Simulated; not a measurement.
The system is Ba2Tl5V3O12.

```
Ba V Tl O
1.0
     6.54548    0.00000    0.00000
     0.00000    6.54548    0.00000
     0.00000    0.00000   13.57484
Ba V Tl O
2 3 5 12
Cartesian
  3.2727 0.0000 7.6456
  0.0000 3.2727 5.9292
  0.0000 0.0000 6.7874
  0.0000 0.0000 0.0000
  3.2727 3.2727 6.7874
  3.2727 0.0000 0.4045
  0.0000 3.2727 9.3449
  0.0000 3.2727 13.1703
  3.2727 0.0000 4.2299
  3.2727 3.2727 0.0000
  5.3426 5.8159 5.7872
  5.8159 1.2029 7.7876
  0.7296 5.3426 7.7876
  1.2029 0.7296 5.7872
  5.3854 5.6192 12.6653
  5.6192 1.1601 0.9095
  0.9263 5.3854 0.9095
  1.1601 0.9263 12.6653
  4.4721 4.0001 7.7933
  4.0001 2.0734 5.7815
  2.5453 4.4721 5.7815
  2.0734 2.5453 7.7933
```

The cell was built by a generator and needn't be a form met in nature.

| Item | Value |
| --- | --- |
| Program | unnamed code |
| Task | relaxation of cell and atoms |
| Functional | PBE |
| Dispersion | D3(BJ) |
| Potentials or basis | built-in PAW |
| Cutoff | 420 eV (not typed: the program's choice for these potentials) |
| k mesh | 3 × 3 × 2 |
| Occupations | fermi-dirac, width 0.05 eV |
| Spin | collinear spin, ferromagnetic start |
| Starting moments | [0.0, 0.0, 2.0, 2.0, 2.0, 0.0, 0.0, 0.0, 0.0, 0.0, 0.0, 0.0, 0.0, 0.0, 0.0, 0.0, 0.0, 0.0, 0.0, 0.0, 0.0, 0.0] μB |

At the start: volume 26.44 Å³/atom.

Question: How do energy, volume and symmetry change on relaxing?

Answer: It ends after 19 steps and the volume is 21.11 Å³/atom (-20.2 %); space group P-4 (No. 81, to 0.05 Å); moment 0.00 μB per cell.

The path:
| step | energy change (eV) | largest force (eV/Å) | volume (Å³) |
| --- | --- | --- | --- |
| 1 | 0.0000 | 0.0224 | 581.59 |
| 2 | -0.0950 | 0.4040 | 542.63 |
| 3 | -0.1657 | 0.2170 | 540.51 |
| 4 | -0.2326 | 0.1568 | 527.02 |
| 5 | -0.3214 | 0.1318 | 507.69 |
| 6 | -0.3832 | 0.0858 | 496.44 |
| 7 | -0.4363 | 0.0863 | 487.07 |
| 8 | -0.4744 | 0.0991 | 479.88 |
| 9 | -0.4901 | 0.0226 | 475.55 |
| 10 | -0.4900 | 0.0561 | 475.65 |
| 11 | -0.4911 | 0.0408 | 475.11 |
| 12 | -0.4912 | 0.0036 | 475.42 |
| 13 | -0.4355 | 0.0039 | 475.42 |
| 14 | -0.4581 | 0.0232 | 467.62 |
| 15 | -0.4598 | 0.0172 | 466.93 |
| 16 | -0.4608 | 0.0073 | 466.56 |
| 17 | -0.4451 | 0.0073 | 466.56 |
| 18 | -0.4502 | 0.0011 | 464.32 |
| 19 | -0.4464 | 0.0011 | 464.32 |

Final structure:
```
Ba V Tl O
1.0
     6.51278    0.00000    0.00000
     0.00000    6.51278    0.00000
     0.00000    0.00000   10.94678
Ba V Tl O
2 3 5 12
Direct
  0.50000 0.00000 0.57605
  0.00000 0.50000 0.42395
  0.00000 0.00000 0.50000
  0.00000 0.00000 0.00000
  0.50000 0.50000 0.50000
  0.50000 0.00000 0.94987
  0.00000 0.50000 0.73200
  0.00000 0.50000 0.05013
  0.50000 0.00000 0.26800
  0.50000 0.50000 0.00000
  0.81794 0.88379 0.40890
  0.88379 0.18206 0.59110
  0.11621 0.81794 0.59110
  0.18206 0.11621 0.40890
  0.85753 0.82075 0.91858
  0.82075 0.14247 0.08142
  0.17925 0.85753 0.08142
  0.14247 0.17925 0.91858
  0.68117 0.61385 0.59270
  0.61385 0.31883 0.40730
  0.38615 0.68117 0.40730
  0.31883 0.38615 0.59270
```

Caveat: the volume moved by over 15 %; the plane-wave basis is chosen anew once the cell has moved, so the energies of steps on either side of that aren't comparable; the pressure holds a Pulay correction of +0.3 GPa for the finite cutoff; the starting moments weren't kept.

Time and hardware: the PBE+D3(BJ) cell relaxation behind this (22 atoms in its input) took 7.5 min on 8 threads of Arm Neoverse V1, with a peak memory of 3 GiB. Launch command: `dft run input.yaml --threads 8 --pin off --max-ram 20480MiB --backend cpu --events-out ev --progress --plain --runs-dir out`. The host was shared, so the time is rough. The program was a development build.
